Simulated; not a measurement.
# TaAl2N3: one candidate of a structure search

Where does this trial cell of TaAl2N3 go when cell and atoms are let free?

Method: DFT PBE, scalar-relativistic, plane waves, PAW.

2 further runs of the same task are left out: 1 that didn't finish, 1 set aside as unsound or not needed.

## (1) The structure to begin with

The structure is tetragonal, space group I4/mmm (No. 139). Conventional cell: a = 3.337 Å, b = 3.337 Å, c = 14.159 Å, α = 90.00°, β = 90.00°, γ = 90.00°. Ta (site symmetry 4/mmm) is surrounded by 6 N at 2.36 Å. Al (site symmetry 4mm) has 6 N at 2.36 Å as nearest neighbours. Around N (site symmetry 4mm) lie 5 Al at 2.36 Å and 1 Ta at 2.36 Å. N (site symmetry 4/mmm) is surrounded by 4 Ta at 2.36 Å and 2 Al at 2.36 Å.

As a file:

```xyz
6
Lattice="-1.6687 1.6687 7.0796 1.6687 -1.6687 7.0796 1.6687 1.6687 -7.0796" Properties=species:S:1:pos:R:3 pbc="T T T"
Ta    0.0000    0.0000    0.0000
Al    0.0000    0.0000    9.4395
Al    0.0000    0.0000    4.7197
N     0.0000    0.0000    2.3599
N     0.0000    0.0000   11.7993
N     0.0000    0.0000    7.0796
```

The start is an ordering of an alloy on its end members' structure types: elements ordered on the sites of the AlN type, Ta/Al on Al (I4/mmm, No. 139).

## (2) Probe: one point on a coarse mesh

Contents of input.yaml:

```yaml
crystal:
  lattice:
    - [-1.66867709, 1.66867709, 7.07959732]
    - [1.66867709, -1.66867709, 7.07959732]
    - [1.66867709, 1.66867709, -7.07959732]
  atoms:
    - { symbol: Ta, position: [0.0, 0.0, 0.0] }
    - { symbol: Al, position: [0.66666667, 0.66666667, 0.0] }
    - { symbol: Al, position: [0.33333333, 0.33333333, 0.0] }
    - { symbol: "N", position: [0.16666667, 0.16666667, 0.0] }
    - { symbol: "N", position: [0.83333333, 0.83333333, 0.0] }
    - { symbol: "N", position: [0.5, 0.5, 0.0] }
basis:
  ecutwfc: 420
kpoints:
  mp_grid: { grid: [8, 8, 8] }
hamiltonian:
  xc: pbe
scf:
  occupations: { method: gaussian, width: 0.1 }
  lower_state_search: "off"
output:
  forces: true
  stress: true
  eigenvalues: true
```

On the command line:

```
> dft run input.yaml --threads 1 --pin off --max-ram 2560MiB --backend cpu --events-out ev --progress --plain --runs-dir out
```

Output, shortened:

```text
Warning: RAYON_NUM_THREADS=1 ignored (pool sized by the plan → 1); use --threads N
[...]
Pseudopotentials: kind: paw
Pseudopotential: Ta, paw, valence charge 13, recommended cutoff 420 eV (normal), Ta.paw
Pseudopotential: Al, paw, valence charge 3, recommended cutoff 420 eV (normal), Al.paw
Pseudopotential: N, paw, valence charge 5, recommended cutoff 420 eV (normal), N.paw
Functional definition: PBE
[...]
Crystal: 6 atoms, lattice volume = 78.852 Å³
Basis set: ecut = 420 eV, 1555 PW (Γ), FFT grids on a1+a3, a2+a3, a3, exchange–correlation on 48×48×100 points (8 copies of the dense FFT grid, shifted against one another)
Bands: 23, of which v1, the nominal top of the filled ones, is band 17 counted from 1 (16 counted from 0)
[...]
Free energy (F): -12160.666158 eV
[...]
E sigma→0 (E₀):  -12160.661384 eV
Entropy (-TS):   -0.009549 eV (-1.591 meV/atom)
Fermi energy:    10.877084 eV
[...]
--- Forces (eV/Å), atoms counted from 1 ---
  atom   1  Ta     0.00000000     0.00000000     0.00000000
  atom   2  Al     0.00000000     0.00000000     0.47714956
  atom   3  Al     0.00000000     0.00000000    -0.47714956
  atom   4  N      0.00000000    -0.00000000    -0.11026255
  atom   5  N     -0.00000000    -0.00000000     0.11026255
  atom   6  N     -0.00000000     0.00000000    -0.00000000
[...]
--- Stress (GPa, compression-positive) ---
      -42.571169      -0.000000       0.000000
       -0.000000     -42.571169       0.000000
       -0.000000       0.000000     -34.885584
  P = ⅓ Tr σ = -40.0093 GPa (-400.093 kbar)
--- Band table (eV; the first three rows and the last of 59) ---
[... band rows left out ...]
[...]
```

It took 6.3 s on 1 thread of Arm Neoverse V1, shared host; peak memory 0.37 GiB.

The probe gives pressure -40.0 GPa, largest force 0.48 eV/Å, gap on this mesh none (metal). A guess like this is first relaxed loosely on the coarse mesh.

## (3) Spin check on a coarse mesh

input.yaml: that of step 2 with these lines changed.

```diff
@@ -6,3 +6,3 @@
   atoms:
-    - { symbol: Ta, position: [0.0, 0.0, 0.0] }
+    - { symbol: Ta, position: [0.0, 0.0, 0.0], spin: 1.0 }
     - { symbol: Al, position: [0.66666667, 0.66666667, 0.0] }
@@ -25 +25,4 @@
   eigenvalues: true
+  populations: true
+magnetization:
+  spin_polarized: true
```

On the command line:

```
> dft run input.yaml --threads 1 --pin off --max-ram 2560MiB --backend cpu --events-out ev --progress --plain --runs-dir out
```

Output, shortened:

```text
[...]
SCF converged after 16 iterations
Magnetization: 0.0000 μB (17.0000 up, 17.0000 down)
Absolute magnetization: 0.0000 μB (∫|ρ↑−ρ↓|, with the PAW one-centre terms)
Spin contamination: 0.0000 ħ² per cell (⟨S²⟩ above its minimum at these occupations)
[...]
        0.000000       0.000000     -34.885690
  P = ⅓ Tr σ = -40.0093 GPa (-400.093 kbar)
--- Band table (eV; the first three rows and the last of 118) ---
[... band rows left out ...]
[...]
--- Löwdin populations: 6 sites ---
  site symbol       q [e]    m [muB]
     0     Ta     11.9463     0.0000
     1     Al      2.1799     0.0000
     2     Al      2.1799     0.0000
     3      N      5.8315     0.0000
     4      N      5.8315     0.0000
     5      N      5.7964    -0.0000
  spilling = 0.006897 (of n_electrons = 34.000000)
```

Wall time 24 s (1 thread of Arm Neoverse V1, shared host); peak memory 0.44 GiB.

Per atom:

```csv
atom,Löwdin electrons
Ta1,11.95
Al2,2.18
Al3,2.18
N4,5.83
N5,5.83
N6,5.80
```

The Löwdin counts miss 0.23 of the 34 electrons, which the atomic orbitals do not span, so they are no charges.

The same cell is solved with trial moments on Ta. The largest site moment that stays is 0.00 μB and the cell's total 0.00 μB. The workflow keeps spin only above 0.25 μB on a site, so the next run goes without spin.

[end of part 1 of 3]
